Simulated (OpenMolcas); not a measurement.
**A workflow on K2 (SMILES [K][K])**

We compute a single-point energy (singlet K2, HF/ANO-S-MB), then a single-point energy (singlet K2, CASSCF(8,8)/ANO-S-VDZP), then the energy (singlet K2, CASPT2(8,8)/ANO-S-VDZP), then the energy (doublet [K2]+, CASPT2(7,8)/ANO-S-VDZP) of K2. 

The calculation is run with OpenMolcas 26.06.

## Step 1: The structure to begin with

K2: 2 atoms, total charge 0, spin state singlet. SMILES: `[K][K]`. The shape comes from GFN2-xTB, which is rough for such elements, and wasn't checked as a minimum.

Bond lengths: K1–K2 3.390 Å.

## Step 2: A single-point energy at HF/ANO-S-MB (run 1)

step1.inp reads:

```
>>> EXPORT MOLCAS_PRINT=2

&GATEWAY
  Coord
  2
  bohr
  K      0.00000000     0.00000000     0.00000000
  K      0.00000000     0.00000000     6.40711643
  Basis
  ANO-S-MB
  Group
  NoSym

&SEWARD

&SCF
  PrOrbitals
  0
```

Run with:

```sh
$ export MOLCAS_MEM=1860
$ pymolcas step1.inp > step1.log
```

Standard output:

```text
--- Start Module: gateway ---
[...]
--- Stop Module: gateway /rc=_RC_ALL_IS_WELL_ ---
--- Start Module: seward ---
[...]
      Basis functions           26
--- Stop Module: seward /rc=_RC_ALL_IS_WELL_ ---
--- Start Module: scf ---
[...]
       Convergence after   7 Iterations
[...]
::    Total SCF energy                              -1198.3090109984
[...]
      Total spin, S                                     0.0000000000
[...]
      Total electronic charge=   38.000000
      Total            charge=   -0.000000
[...]
      Dipole Moment (debye):
      Origin of the operator (angstrom)=    0.0000    0.0000    1.6953
                   X=  1.2118E-14               Y= -1.4496E-14               Z=  2.2065E-13           Total=  2.2146E-13
      Quadrupole Moment (debye*angstrom):
[...]
--- Stop Module: scf /rc=_RC_ALL_IS_WELL_ ---
[...]
```

It took 1.7 s on 1 thread of Arm Neoverse V1, shared host; peak memory 0.37 GiB.

## Step 3: A single-point energy at CASSCF(8,8)/ANO-S-VDZP (run 2)

step2.input reads:

```
>>> EXPORT MOLCAS_PRINT=2

&GATEWAY
  Coord
  2
  bohr
  K      0.00000000     0.00000000     0.00000000
  K      0.00000000     0.00000000     6.40711643
  Basis=ANO-S-MB
  Group=NoSym

&SEWARD

&RASSCF
  FileOrb=$CurrDir/step1.ScfOrb
  Spin=1
  Nactel=8 0 0
  Inactive=15
  Ras2=8
  OrbListing=Nothing
>>> COPY $Project.RunFile RUNFIL1
>>> COPY $Project.RasOrb INPORB

&GATEWAY
  Coord
  2
  bohr
  K      0.00000000     0.00000000     0.00000000
  K      0.00000000     0.00000000     6.40711643
  Basis=ANO-S-VDZP
  Group=NoSym

&SEWARD
>>> COPY $Project.RunFile RUNFIL2

&EXPBAS

&RASSCF
  FileOrb=$Project.ExpOrb
  Spin=1
  Nactel=8 0 0
  Inactive=15
  Ras2=8
  OrbListing=Nothing
```

Run with:

```sh
$ export MOLCAS_MEM=1860
$ pymolcas step2.input > step2.log
```

Standard output:

```text
--- Start Module: gateway ---
[...]
--- Stop Module: gateway /rc=_RC_ALL_IS_WELL_ ---
[...]
      Basis functions           26
[...]
      Number of active orbitals                  8
[...]
      Spin quantum number                      0.0
[...]
      Active orbitals                            8
[...]
      Number of CSFs                          1764
[...]
      Number of root(s) required                 1
[...]
      Convergence after 10 iterations
[...]
      printout of CI-coefficients larger than  0.05 for root  1
      energy=   -1198.326335
      conf/sym  11111111     Coeff  Weight
             1  22220000  -0.95223 0.90674
            18  22202000   0.18685 0.03491
            20  22200200   0.16606 0.02758
            23  22200020   0.16606 0.02758
            27  22200002   0.05451 0.00297
      Natural orbitals and occupation numbers for root  1
      sym 1:   1.999916   1.999916   1.999918   1.813725   0.070024   0.055239   0.055239   0.006023
      ************************************************************************************************************************
      *                                                    Final results                                                     *
[...]
::    RASSCF root number  1 Total energy:  -1198.32633521
[...]
      Basis functions           44
[...]
--- Start Module: expbas ---
[...]
--- Stop Module: expbas /rc=_RC_ALL_IS_WELL_ ---
--- Start Module: rasscf ---
[...]
      Convergence after 19 iterations
[...]
      Natural orbitals and occupation numbers for root  1
      sym 1:   1.999814   1.999814   1.999705   1.786084   0.053300   0.073153   0.073153   0.014976
      ************************************************************************************************************************
      *                                                    Final results                                                     *
[...]
::    RASSCF root number  1 Total energy:  -1198.33398659
[...]
      Total electronic charge=   38.000000
      Total            charge=   -0.000000
[...]
      Dipole Moment (debye):
      Origin of the operator (angstrom)=    0.0000    0.0000    1.6953
                   X= -1.5141E-13               Y=  2.7752E-14               Z= -7.4918E-07           Total=  7.4918E-07
      Quadrupole Moment (debye*angstrom):
[...]
--- Stop Module: rasscf /rc=_RC_ALL_IS_WELL_ ---
[...]
```

Run time: 5.4 s. Hardware: 1 thread of Arm Neoverse V1, shared host; peak memory 0.38 GiB.

## Step 4: The energy at CASPT2(8,8)/ANO-S-VDZP (ipea shift 0.25 Eh, pt2 variant SS) (run 3)

step3.inp reads:

```
&gateway
  coord
  2
  bohr
  K      0.00000000     0.00000000     0.00000000
  K      0.00000000     0.00000000     6.40711643
  basis
  ANO-S-VDZP
  group
  NoSym

&seward

&rasscf
  fileorb
  $CurrDir/step2.RasOrb
  spin
  1
  nactel
  8 0 0
  inactive
  15
  ras2
  8
  orblisting
  Nothing

&caspt2
  imaginary
  0.2
```

Run with:

```sh
$ export MOLCAS_MEM=1860
$ pymolcas step3.inp > step3.log
```

Standard output:

```text
--- Start Module: gateway ---
[...]
--- Stop Module: gateway /rc=_RC_ALL_IS_WELL_ ---
[...]
      Basis functions           44
[...]
--- Start Module: rasscf ---
[...]
      Number of active orbitals                  8
[...]
      Spin quantum number                      0.0
[...]
      Active orbitals                            8
[...]
      Number of CSFs                          1764
[...]
      Number of root(s) required                 1
[...]
      Convergence after  5 iterations
[...]
      printout of CI-coefficients larger than  0.05 for root  1
      energy=   -1198.333987
      conf/sym  11111111     Coeff  Weight
             1  22220000   0.94486 0.89275
            18  22202000  -0.16241 0.02638
            20  22200200  -0.19101 0.03649
            23  22200020  -0.19101 0.03649
            27  22200002  -0.08569 0.00734
      Natural orbitals and occupation numbers for root  1
      sym 1:   1.999814   1.999814   1.999705   1.786153   0.053216   0.073160   0.073160   0.014979
      ************************************************************************************************************************
      *                                                    Final results                                                     *
[...]
::    RASSCF root number  1 Total energy:  -1198.33398659
[...]
      Total electronic charge=   38.000000
      Total            charge=   -0.000000
[...]
      Dipole Moment (debye):
      Origin of the operator (angstrom)=    0.0000    0.0000    1.6953
                   X= -1.4333E-13               Y=  4.9437E-14               Z= -2.3737E-07           Total=  2.3737E-07
      Quadrupole Moment (debye*angstrom):
[...]
--- Stop Module: rasscf /rc=_RC_ALL_IS_WELL_ ---
--- Start Module: caspt2 ---
[...]
      E2 (Variational):          -0.0057546421
      Total energy:           -1198.3397412308
[...]
      Reference weight:           0.99664
[...]
::    CASPT2 Root  1     Total energy:  -1198.33974123
[...]
--- Stop Module: caspt2 /rc=_RC_ALL_IS_WELL_ ---
[...]
```

Wall time 3.6 s (1 thread of Arm Neoverse V1, shared host); peak memory 0.38 GiB.

## Step 5: The doublet cation: the energy at CASPT2(7,8)/ANO-S-VDZP (ipea shift 0.25 Eh, pt2 variant SS) (run 4)

step4.input reads:

```
* K2 CASPT2

&gateway
  coord
  2
  angstrom
  K        0.000000       0.000000       0.000000
  K        0.000000       0.000000       3.390500
  basis=ANO-S-VDZP
  group=NoSym

&seward

&rasscf
  fileorb=$CurrDir/step2.RasOrb
  spin=2
  nactel=7 0 0
  inactive=15
  ras2=8
  orblisting=Nothing

&caspt2
  imaginary=0.2
```

Run with:

```sh
$ export MOLCAS_MEM=1860
$ pymolcas step4.input > step4.log
```

Standard output:

```text
--- Start Module: gateway ---
[...]
--- Stop Module: gateway /rc=_RC_ALL_IS_WELL_ ---
[...]
      Basis functions           44
[...]
--- Start Module: rasscf ---
[...]
      Number of active orbitals                  8
[...]
      Spin quantum number                      0.5
[...]
      Active orbitals                            8
[...]
      Number of CSFs                          2352
[...]
      Number of root(s) required                 1
[...]
      Convergence after 68 iterations
[...]
      printout of CI-coefficients larger than  0.05 for root  1
      energy=   -1198.184962
      conf/sym  11111111     Coeff  Weight
             1  222u0000  -0.99937 0.99874
      Natural orbitals and occupation numbers for root  1
      sym 1:   1.999348   1.999348   1.999430   0.999508   0.000726   0.000615   0.000615   0.000410
      ************************************************************************************************************************
      *                                                    Final results                                                     *
[...]
::    RASSCF root number  1 Total energy:  -1198.18496158
[...]
      Total electronic charge=   37.000000
      Total            charge=    1.000000
[...]
      Dipole Moment (debye):
      Origin of the operator (angstrom)=    0.0000    0.0000    1.6952
                   X= -3.3631E-12               Y=  3.7288E-12               Z= -1.0250E-01           Total=  1.0250E-01
      Center of Charge (angstrom)
[...]
--- Stop Module: rasscf /rc=_RC_ALL_IS_WELL_ ---
[...]
--- Start Module: caspt2 ---
[...]
      E2 (Variational):          -0.0032274247
      Total energy:           -1198.1881890086
[...]
      Reference weight:           0.99826
[...]
::    CASPT2 Root  1     Total energy:  -1198.18818901
[...]
--- Stop Module: caspt2 /rc=_RC_ALL_IS_WELL_ ---
[...]
```

It took 7.5 s on 1 thread of Arm Neoverse V1, shared host; peak memory 0.38 GiB.

## Step 6: All runs side by side

| run | level | active rule | inactive | partner | energy (Eh) | dipole moment (D) of the reference | wall time |
| --- | --- | --- | --- | --- | --- | --- | --- |
| 1 | HF/ANO-S-MB | – | – | base | -1198.309011 | 0.00 | 1.7 s |
| 2 | CASSCF(8,8)/ANO-S-VDZP | frontier window | 15 | base | -1198.333987 | 0.00 | 5.4 s |
| 3 | CASPT2(8,8)/ANO-S-VDZP (ipea shift 0.25 Eh, pt2 variant SS) | frontier window | 15 | base | -1198.339741 | 0.00 | 3.6 s |
| 4 | CASPT2(7,8)/ANO-S-VDZP (ipea shift 0.25 Eh, pt2 variant SS) | frontier window | 15 | cation | – | – | 7.5 s |

## Step 7: Outcome

```
                                                     quantity           value
                  run 3, CASPT2(8,8)/ANO-S-VDZP: total energy  -1198.33974 Eh
run 3, CASPT2(8,8)/ANO-S-VDZP: dipole moment (CASSCF density)          0.00 D
```

**Reading.** In run 1 the basis is minimal, so the values are rough. All runs together took 18 s, the longest 7.5 s. 1 of the 4 runs ended normally but are set aside, since settings or state are in doubt.
